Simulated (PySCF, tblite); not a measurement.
# B2F5HO, a fragment of a glass network (dimer): NMR shifts, core binding energies and electronic excitations, part 2 of 2

tblite 0.8.0 and PySCF 2.14.0. Atoms count from 0, parts from 1.

## (5) X-ray photoelectron lines: SCAN, X2C

The job: settings as JSON, then the geometry in Å.

```
{"job": {"kind": "xps", "holes": 5}, "charge": 0, "multiplicity": 1}
F      1.846550     0.712292     0.806809
B      1.541650    -0.325238     0.071796
F      2.484644    -1.152571    -0.332515
O      0.244420    -0.537140    -0.268063
B     -1.499980     0.570301     0.165196
F     -1.481298     0.388552     1.472823
F     -1.078905     1.716484    -0.336456
F     -2.257309    -0.222186    -0.583723
H      0.074217    -1.313860    -0.813619
```

With the program's defaults for keys left out, this is: delta-SCF UKS SCAN, pcX-2 on the ionised atom, pcseg-1 elsewhere, spin-free X2C.

The program printed:

```text
ground state, core basis on atom 0 (F), 148 functions
  cycle   1  E = -625.21021075  |g| = 1.06e+00
  cycle   2  E = -624.96486792  |g| = 1.67e+00
  cycle   3  E = -625.38167126  |g| = 7.62e-02
  cycle   4  E = -625.38215246  |g| = 4.82e-02
  cycle   5  E = -625.38248008  |g| = 5.74e-03
  cycle   6  E = -625.38248418  |g| = 2.08e-03
  cycle   7  E = -625.38248617  |g| = 1.04e-03
  cycle   8  E = -625.38248728  |g| = 1.93e-04
  E(ground) = -625.36624839 Eh
hole in F 1s of atom 0
  cycle   1  E = -598.98640313  |g| = 2.58e+00
  cycle   2  E = -599.02910691  |g| = 2.06e+00
  cycle   3  E = -599.81029538  |g| = 3.76e-01
  cycle   4  E = -599.81556140  |g| = 3.26e-01
  cycle   5  E = -599.85010839  |g| = 2.35e-02
  cycle   6  E = -599.85022431  |g| = 1.54e-02
  cycle   7  E = -599.85029484  |g| = 5.60e-03
  cycle   8  E = -599.85030589  |g| = 1.93e-03
  cycle   9  E = -599.85030690  |g| = 8.18e-04
  cycle  10  E = -599.85030666  |g| = 1.51e-04
  E(ion) = -599.84178658 Eh   <S^2> = 0.7562   hole on atom = 1.000   binding energy = 694.556 eV
ground state, core basis on atom 1 (B), 148 functions
  cycle   1  E = -625.34132650  |g| = 1.16e-01
  cycle   2  E = -625.33829043  |g| = 1.78e-01
  cycle   3  E = -625.34310930  |g| = 1.25e-02
  cycle   4  E = -625.34311552  |g| = 1.02e-02
  cycle   5  E = -625.34313241  |g| = 1.50e-03
  cycle   6  E = -625.34313417  |g| = 2.18e-04
  E(ground) = -625.32575334 Eh
hole in B 1s of atom 1
  cycle   1  E = -617.57789583  |g| = 1.17e+00
  cycle   2  E = -615.51327407  |g| = 2.00e+00
  cycle   3  E = -617.74889542  |g| = 7.01e-01
  cycle   4  E = -617.89607527  |g| = 2.60e-01
  cycle   5  E = -617.92055187  |g| = 1.46e-01
  cycle   6  E = -617.92623449  |g| = 6.89e-02
  cycle   7  E = -617.92772341  |g| = 2.90e-02
  cycle   8  E = -617.92799121  |g| = 1.02e-02
  cycle   9  E = -617.92802517  |g| = 2.81e-03
  cycle  10  E = -617.92802671  |g| = 2.00e-03
  cycle  11  E = -617.92802803  |g| = 8.14e-04
  cycle  12  E = -617.92802972  |g| = 3.32e-04
  E(ion) = -617.91416904 Eh   <S^2> = 0.7686   hole on atom = 1.000   binding energy = 201.679 eV
ground state, core basis on atom 2 (F), 148 functions
  cycle   1  E = -625.38166428  |g| = 1.24e-01
  cycle   2  E = -625.38096720  |g| = 8.84e-02
  cycle   3  E = -625.38140182  |g| = 6.66e-02
  cycle   4  E = -625.38199344  |g| = 3.44e-03
  cycle   5  E = -625.38199476  |g| = 9.49e-04
  cycle   6  E = -625.38199728  |g| = 1.68e-04
  E(ground) = -625.36559213 Eh
hole in F 1s of atom 2
  cycle   1  E = -598.98093810  |g| = 2.58e+00
  cycle   2  E = -598.97314110  |g| = 2.09e+00
  cycle   3  E = -599.78358770  |g| = 4.49e-01
  cycle   4  E = -599.79615495  |g| = 3.81e-01
  cycle   5  E = -599.84567810  |g| = 2.90e-02
  cycle   6  E = -599.84580134  |g| = 2.39e-02
  cycle   7  E = -599.84598462  |g| = 5.64e-03
  cycle   8  E = -599.84599353  |g| = 2.13e-03
  cycle   9  E = -599.84599494  |g| = 8.07e-04
  cycle  10  E = -599.84599471  |g| = 1.52e-04
  E(ion) = -599.83733817 Eh   <S^2> = 0.7563   hole on atom = 1.000   binding energy = 694.659 eV
ground state, core basis on atom 3 (O), 148 functions
  cycle   1  E = -625.36507096  |g| = 1.40e-01
  cycle   2  E = -625.36103113  |g| = 1.92e-01
  cycle   3  E = -625.36667773  |g| = 3.30e-02
  cycle   4  E = -625.36682950  |g| = 1.28e-02
  cycle   5  E = -625.36685340  |g| = 8.40e-04
  cycle   6  E = -625.36685359  |g| = 4.17e-04
  E(ground) = -625.34531141 Eh
hole in O 1s of atom 3
  cycle   1  E = -604.67730719  |g| = 2.22e+00
  cycle   2  E = -604.36441281  |g| = 2.12e+00
  cycle   3  E = -605.40235047  |g| = 4.83e-01
  cycle   4  E = -605.43081435  |g| = 3.49e-01
  cycle   5  E = -605.46796143  |g| = 3.38e-02
  cycle   6  E = -605.46824316  |g| = 1.76e-02
  cycle   7  E = -605.46833444  |g| = 5.14e-03
  cycle   8  E = -605.46834358  |g| = 1.71e-03
  cycle   9  E = -605.46834462  |g| = 1.25e-03
  cycle  10  E = -605.46834479  |g| = 2.05e-04
  E(ion) = -605.44940801 Eh   <S^2> = 0.7606   hole on atom = 1.000   binding energy = 541.395 eV
ground state, core basis on atom 4 (B), 148 functions
  cycle   1  E = -625.34170854  |g| = 9.33e-02
  cycle   2  E = -625.34005787  |g| = 1.30e-01
  cycle   3  E = -625.34294743  |g| = 1.62e-02
  cycle   4  E = -625.34297488  |g| = 1.08e-02
  cycle   5  E = -625.34299558  |g| = 2.38e-03
  cycle   6  E = -625.34299291  |g| = 1.41e-04
  E(ground) = -625.32770136 Eh
hole in B 1s of atom 4
  cycle   1  E = -617.58667498  |g| = 1.16e+00
  cycle   2  E = -615.20339296  |g| = 2.20e+00
  cycle   3  E = -617.72375500  |g| = 7.61e-01
  cycle   4  E = -617.90495888  |g| = 2.48e-01
  cycle   5  E = -617.92564140  |g| = 1.53e-01
  cycle   6  E = -617.93311626  |g| = 4.50e-02
  cycle   7  E = -617.93366633  |g| = 1.97e-02
  cycle   8  E = -617.93378469  |g| = 8.98e-03
  cycle   9  E = -617.93380898  |g| = 2.47e-03
  cycle  10  E = -617.93381156  |g| = 9.82e-04
  cycle  11  E = -617.93381117  |g| = 4.78e-04
  E(ion) = -617.92286596 Eh   <S^2> = 0.7643   hole on atom = 1.000   binding energy = 201.496 eV
```

Run time: 22 s. Hardware: 1 thread of AMD EPYC 7R43, shared host; peak memory 0.5 GiB.

The holes in one table. −ε is the ground-state orbital energy:

```tsv
hole	stands for	ΔSCF (eV)	−ε (eV)	⟨S²⟩
F1s on F0	F0	694.56	667.9	0.756
B1s on B1	B1	201.68	184.4	0.769
F1s on F2	F2	694.66	668.0	0.756
O1s on O3	O3	541.40	519.0	0.761
B1s on B4	B4	201.50	184.2	0.764
```

## (6) Excited states and response: CAM-B3LYP/def2-SVPD

Settings changed since step 5:

```diff
@@ -1,2 +1,2 @@
-{"job": {"kind": "xps", "holes": 5}, "charge": 0, "multiplicity": 1}
+{"job": {"kind": "uv", "xc": "CAM-B3LYP", "basis": "def2-SVPD", "nstates": 6, "ntriplets": 2, "ip": true}, "charge": 0, "multiplicity": 1}
 F      1.846550     0.712292     0.806809
```

With the program's defaults for keys left out, this is: TDDFT CAM-B3LYP/def2-SVPD, vertical, gas phase, core orbitals frozen in the response.

The program printed:

```text
coarse grid: 9312 points
cycle   1  E = -624.2529157316  dE =  1.016e+00  |g| = 1.028e+00  |ddm| = 4.290e+00
cycle   2  E = -624.2322823261  dE =  2.063e-02  |g| = 1.169e+00  |ddm| = 2.264e+00
cycle   3  E = -624.4401636493  dE = -2.079e-01  |g| = 4.858e-02  |ddm| = 9.954e-01
cycle   4  E = -624.4405470806  dE = -3.834e-04  |g| = 1.728e-02  |ddm| = 1.051e-01
cycle   5  E = -624.4405840197  dE = -3.694e-05  |g| = 1.137e-02  |ddm| = 2.322e-02
cycle   6  E = -624.4406057526  dE = -2.173e-05  |g| = 7.582e-04  |ddm| = 8.104e-03
cycle   7  E = -624.4406059151  dE = -1.625e-07  |g| = 2.939e-04  |ddm| = 1.854e-03
final grid: 97016 points
cycle   8  E = -624.5181241718  dE = -7.672e-05  |g| = 2.734e-03  |ddm| = 8.264e-02
cycle   9  E = -624.5181246348  dE = -4.630e-07  |g| = 2.380e-03  |ddm| = 5.124e-03
cycle  10  E = -624.5181255031  dE = -8.683e-07  |g| = 4.114e-04  |ddm| = 2.373e-03
cycle  11  E = -624.5181255305  dE = -2.747e-08  |g| = 1.033e-04  |ddm| = 4.997e-04
cycle  12  E = -624.5181255322  dE = -1.679e-09  |g| = 4.256e-05  |ddm| = 1.576e-04
cycle  13  E = -624.5181255325  dE = -2.963e-10  |g| = 6.557e-06  |ddm| = 3.323e-05
converged SCF energy = -624.5181255325

Static polarisability (au): isotropic 35.227, principal 30.881 35.988 38.814

Singlet excitations
state   eV       nm        f      main configurations
  1   9.6980    127.8   0.01367   H-1->L 0.45, H->L 0.41
  2  10.3479    119.8   0.03977   H-2->L 0.91
  3  10.6001    117.0   0.00022   H->L 0.43, H-1->L 0.39
  4  10.9737    113.0   0.00091   H-2->L+3 0.80
  5  11.2591    110.1   0.14271   H-1->L+3 0.29, H->L+3 0.26, H-3->L 0.21
  6  11.2956    109.8   0.02404   H-7->L 0.47, H-5->L 0.31

Triplet excitations (Tamm-Dancoff, eV): 9.3263 9.7809
Vertical ionisation energy (delta-SCF) = 14.4579 eV
```

Run time: 2.1 min. Hardware: 1 thread of AMD EPYC 7R43, shared host; peak memory 0.93 GiB.

Frontier orbitals and where they lie:

```tsv
orbital	eV	atoms
HOMO−3	-14.18	F7 49 %, F6 27 %, F5 16 %
HOMO−2	-13.76	O3 44 %, F2 25 %, F7 10 %
HOMO−1	-13.32	O3 32 %, F7 21 %, F5 19 %
HOMO	-13.30	O3 29 %, F6 25 %, F5 25 %
LUMO	0.05	B1 42 %, O3 18 %, B4 13 %
LUMO+1	1.37	B4 32 %, B1 19 %, F7 10 %
LUMO+2	1.62	O3 23 %, B4 18 %, H8 14 %
```

With each of the 6 states as a Gaussian band of 0.4 eV half-width at 1/e, the curve within the window shown has maxima at 120 nm (ε 1,700), 110 nm (ε 6,800) L/(mol cm). Beyond the last state computed it falls off for lack of states. The curve at chosen wavelengths:

nm, ε (L/mol/cm) and a bar:
```
      107       3405 ###############
      108       4942 ######################
      109       6196 ###########################
      110       6764 ##############################
      112       5521 ########################
      113       4240 ###################
      114       3034 #############
      115       2158 #########
      116       1685 #######
      117       1541 #######
      119       1668 #######
      120       1693 #######
      121       1620 #######
      122       1464 ######
      123       1269 #####
      124       1081 #####
      126        817 ###
      127        734 ###
      128        663 ###
      129        588 ##
      130        504 ##
      131        413 ##
      133        237 #
      134        166 
      135        110 
      136         70
```

Ground-state properties from the same run:

```tsv
property	computed
dipole moment (D)	2.64
polarisability (Å³)	5.22
HOMO–LUMO gap (eV)	13.35
−ε(HOMO) (eV)	13.30
```

## (7) What came out

The summary covers parts 1 to 2.

| quantity | value |
| --- | --- |
| rotational constants (main isotopes) | 3.48, 1.09, 0.99 GHz |
| ¹H shifts against TMS (PBE0/pcSseg-2) | 4.31 ppm |
| ¹⁹F shifts against CFCl3 (PBE0/pcSseg-2) | -127.9, -132.4, -133.3, -133.3, -136.0 ppm |
| ¹¹B shifts against BF3·OEt2 (PBE0/pcSseg-2) | 12.4, 7.4 ppm |
| ¹⁷O shifts against H2O (PBE0/pcSseg-2) | 102.5 ppm |
| F1s binding energies, SCAN/pcX-2 (standing for 2 of 5 atoms) | F2 694.66, F0 694.56 eV |
| B1s binding energies, SCAN/pcX-2 | B1 201.68, B4 201.50 eV |
| O1s binding energies, SCAN/pcX-2 | O3 541.40 eV |
| lowest singlet (CAM-B3LYP/def2-SVPD) | 9.70 eV (128 nm), f = 0.014 |
| brightest single state of those computed | state 5, 11.26 eV, f = 0.143 |
| lowest triplet | 9.33 eV |
| vertical ionisation energy (ΔSCF) | 14.46 eV |

What this shows: Bonds broke on relaxing, so the results belong to the rearranged structure. The start of the PBE0/def2-SVP relaxation was shaken at random by about 0.01 Å, so part of the energy gained, and of the first lengths quoted, undoes that. Relaxing lowered the energy by 0.175 eV in 10 steps; the close pair that moved most is B1–O3, from 1.296 to 1.358 Å (PBE0/def2-SVP). Shifts at one fixed geometry are not the observed spectrum, which averages over the motion. At PBE0/pcSseg-2: The largest span, 191 ppm, is at F0, where the paramagnetic term is -159 ppm. At SCAN/pcX-2: F2 binds its F1s electron 0.10 eV more tightly than F0. Only 2 of the 5 F atoms are covered by sound results. At SCAN/pcX-2: B1 binds its B1s electron 0.18 eV more tightly than B4. The lowest singlet, at 9.70 eV, is HOMO−1→LUMO 0.45, HOMO→LUMO 0.41 and is weak; of the 6 states computed, the strongest absorption comes from state 5 at 11.26 eV. The lowest triplet lies 0.37 eV below the lowest singlet (triplets in Tamm-Dancoff, singlets in full TDDFT). ΔSCF puts the ionisation energy at 14.46 eV, 1.15 eV above −ε(HOMO).
